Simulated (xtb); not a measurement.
**[CH9GeSSi2]− (SMILES C[SiH2][SiH](S)[GeH2-]) at GFN0-xTB**

Aim: the vertical singlet–triplet gap of [CH9GeSSi2]− at GFN0-xTB, from 2 runs. 

Program for the calculation: xtb 6.7.1.

4 further runs of the same task are left out: 1 that didn't finish, 3 set aside as unsound or not needed.

## 1. The molecule

[CH9GeSSi2]−: 14 atoms, total charge -1, spin state singlet. As SMILES, `C[SiH2][SiH](S)[GeH2-]`. Geometry: a GFN2-xTB relaxation, a rough one for these elements and not checked as a minimum. This is one conformer, not always the lowest.

Bond lengths: C1–Si2 1.906 Å, Si2–Si3 2.329 Å, Si3–S4 2.264 Å, Si3–Ge5 2.380 Å, C1–H6 1.087 Å, C1–H7 1.087 Å, C1–H8 1.086 Å, Si2–H9 1.488 Å, Si2–H10 1.482 Å, Si3–H11 1.497 Å, S4–H12 1.320 Å, Ge5–H13 1.646 Å, Ge5–H14 1.627 Å. Some angles: C1–Si2–Si3 108.8°, Si2–Si3–S4 102.7°, Si2–Si3–Ge5 129.3°, S4–Si3–Ge5 113.8°, C1–Si2–H9 103.5°, C1–Si2–H10 104.7°, Si3–Si2–H9 123.9°, Si3–Si2–H10 112.9°, Si2–C1–H6 111.2°, Si2–C1–H7 112.6°.

## 2. Energy and forces at GFN0-xTB

Input file .CHRG:

```
-1
```

Input file .UHF:

```
0
```

Input file in.coord:

```
$coord angs
    -0.9864700     1.8087900     0.0463400  C
     0.0153700     0.5941000     1.1205700  Si
     0.5502800    -1.2749100    -0.1622400  Si
    -1.1070900    -2.7268800     0.3560700  S
     1.2580300    -1.3938800    -2.4315100  Ge
    -1.9787500     1.4195200    -0.1653500  H
    -1.1055100     2.7820700     0.5157900  H
    -0.4866900     1.9578000    -0.9062900  H
    -0.7569700     0.5356900     2.3911600  H
     1.2086500     1.3633800     1.5464300  H
     1.5306300    -1.9218600     0.7661200  H
    -0.9085300    -2.6940900     1.6609000  H
     2.4299800    -0.3472700    -1.9425700  H
     0.3370700    -0.1024500    -2.7954200  H
$end
```

The run is started by

```sh
$ xtb --gfn 0 --grad --json -- in.coord | tee out.txt
```

The log of the run (excerpt; [...] marks lines left out):

```text
* xtb version 6.7.1
[...]
          :  # basis functions                  62          :
[...]
          :  # electrons                        32          :
[...]
 Zeroth order Hamiltonian       ...        0 min,  0.001 sec ( 11.768%)
[...]
         ::                     SUMMARY                     ::
         :::::::::::::::::::::::::::::::::::::::::::::::::::::
         :: total energy             -17.554299830172 Eh    ::
         :: gradient norm              0.042394922530 Eh/a0 ::
         :: HOMO-LUMO gap              2.768603611992 eV    ::
         ::.................................................::
         :: H0 energy                -16.468960777795 Eh    ::
         :: repulsion energy           0.139348659755 Eh    ::
         :: electrostat energy        -1.219257478580 Eh    ::
         :: -> Gsolv                   0.000000000000 Eh    ::
         ::    -> Gsasa                0.000000000000 Eh    ::
         ::    -> Gshift               0.000000000000 Eh    ::
         :: dispersion energy         -0.005430233553 Eh    ::
         :: short-range corr.          0.000000000000 Eh    ::
         :: add. restraining           0.000000000000 Eh    ::
         :: total charge              -1.000000000000 e     ::
         :::::::::::::::::::::::::::::::::::::::::::::::::::::
[...]
        16        2.0000           -0.3681650             -10.0183 (HOMO)
        17                         -0.2664206              -7.2497 (LUMO)
[...]
     #   Z          covCN         q      C6AA      α(0)
     1   6          3.649    -0.695    43.589     9.589
     2  14          3.635     0.415   140.741    21.962
     3  14          3.624     0.231   147.551    22.495
     4  16          1.781    -0.431   157.359    21.151
     5  32          2.668     0.355   225.929    29.130
     6   1          0.925     0.084     1.938     2.177
     7   1          0.925     0.080     1.980     2.200
     8   1          0.925     0.090     1.882     2.145
     9   1          0.911    -0.198    10.704     5.118
    10   1          0.913    -0.210    11.619     5.332
    11   1          0.907    -0.211    11.730     5.358
    12   1          0.923    -0.012     3.278     2.831
    13   1          0.865    -0.254    15.980     6.261
    14   1          0.880    -0.242    14.630     5.988
[...]
     #   Z sym  total        # sym  WBO       # sym  WBO       # sym  WBO
 ---------------------------------------------------------------------------
     1   6      3.879 --     2      0.973     7      0.951     6      0.949
                             8      0.946
     2  14      3.933 --     1      0.973     3      0.936     9      0.866
                            10      0.862
     3  14      4.063 --     5      1.165     2      0.936     4      0.915
                            11      0.799
     4  16      1.953 --    12      0.934     3      0.915
     5  32      3.184 --     3      1.165    14      0.908    13      0.897
     6   1      0.983 --     1      0.949
     7   1      0.982 --     1      0.951
     8   1      0.983 --     1      0.946
     9   1      0.913 --     2      0.866
    10   1      0.917 --     2      0.862
[...]
          | TOTAL ENERGY              -17.554299830172 Eh   |
          | GRADIENT NORM               0.042394922530 Eh/α |
          | HOMO-LUMO GAP               2.768603611992 eV   |
           -------------------------------------------------
[...]
```

Standard error:

```text
normal termination of xtb
```

It took 0.038 s on 1 thread of Arm Neoverse N1, shared host.

## 3. The triplet, same level

.CHRG is that of step 2.

Input file .UHF:

```
2
```

Input file struc.tmol:

```
$coord
     -1.864158130160      3.418117716962      0.087569908615  c
      0.029045090535      1.122686290640      2.117570403472  si
      1.039878491859     -2.409230733547     -0.306589166459  si
     -2.092096895312     -5.153056374720      0.672874781195  s
      2.377332156563     -2.634051450593     -4.594887969289  ge
     -3.739295569103      2.682504028429     -0.312466214707  h
     -2.089111128035      5.257350359538      0.974701837821  h
     -0.919710807594      3.699705806792     -1.712639889487  h
     -1.430465984558      1.012307387701      4.518637520160  h
      2.284017480529      2.576414803792      2.922329170905  h
      2.892471498136     -3.631789049873      1.447756978598  h
     -1.716872876006     -5.091092255093      3.138646120391  h
      4.591996688318     -0.656245191299     -3.670925277914  h
      0.636969984828     -0.193602441468     -5.282578203301  h
$end
```

The run is started by

```sh
$ xtb struc.tmol --json --grad --gfn 0 --parallel 1 | tee out.txt
```

The log of the run (excerpt; [...] marks lines left out):

```text
* xtb version 6.7.1
[...]
          :  # basis functions                  62          :
[...]
          :  # electrons                        32          :
[...]
 Zeroth order Hamiltonian       ...        0 min,  0.001 sec ( 11.535%)
[...]
         ::                     SUMMARY                     ::
         :::::::::::::::::::::::::::::::::::::::::::::::::::::
         :: total energy             -17.452626232708 Eh    ::
         :: gradient norm              0.039067412532 Eh/a0 ::
         :: HOMO-LUMO gap              0.169193942984 eV    ::
         ::.................................................::
         :: H0 energy                -16.367287180326 Eh    ::
         :: repulsion energy           0.139348659751 Eh    ::
         :: electrostat energy        -1.219257478580 Eh    ::
         :: -> Gsolv                   0.000000000000 Eh    ::
         ::    -> Gsasa                0.000000000000 Eh    ::
         ::    -> Gshift               0.000000000000 Eh    ::
         :: dispersion energy         -0.005430233553 Eh    ::
         :: short-range corr.          0.000000000000 Eh    ::
         :: add. restraining           0.000000000000 Eh    ::
         :: total charge              -1.000000000000 e     ::
         :::::::::::::::::::::::::::::::::::::::::::::::::::::
[...]
        17        0.9635           -0.2664206              -7.2497 (HOMO)
        18        0.0365           -0.2602029              -7.0805 (LUMO)
[...]
          | TOTAL ENERGY              -17.452626232708 Eh   |
          | GRADIENT NORM               0.039067412532 Eh/α |
          | HOMO-LUMO GAP               0.169193942984 eV   |
           -------------------------------------------------
[...]
```

Standard error:

```text
normal termination of xtb
```

Wall time 0.037 s (1 thread of Arm Neoverse N1, shared host).

## 4. Results

At GFN0-xTB:

```
                                        quantity          value
                           singlet: total energy   -17.55430 Eh
                            singlet: HOMO energy      -10.02 eV
                            singlet: LUMO energy       -7.25 eV
                          singlet: HOMO–LUMO gap        2.77 eV
                      singlet: dispersion energy  -14.26 kJ/mol
               singlet: largest force on an atom     1.111 eV/Å
         singlet: mean polarisability (D4 model)    141.7 bohr³
                           triplet: total energy   -17.45263 Eh
            triplet: HOMO energy (partly filled)       -7.25 eV
                            triplet: LUMO energy       -7.08 eV
                      triplet: dispersion energy  -14.26 kJ/mol
               triplet: largest force on an atom     0.927 eV/Å
         triplet: mean polarisability (D4 model)    141.7 bohr³
vertical energy of the triplet above the singlet       2.767 eV
```

**Reading.** The method runs without spin polarisation, so open shells lack the exchange term that lowers high spin: such gaps come out too high and can have the wrong sign. The largest force (singlet) is 1.11 eV/Å: the shape isn't a stationary point for this species at this level. At this shape the triplet lies 2.77 eV (267 kJ/mol) above the singlet.
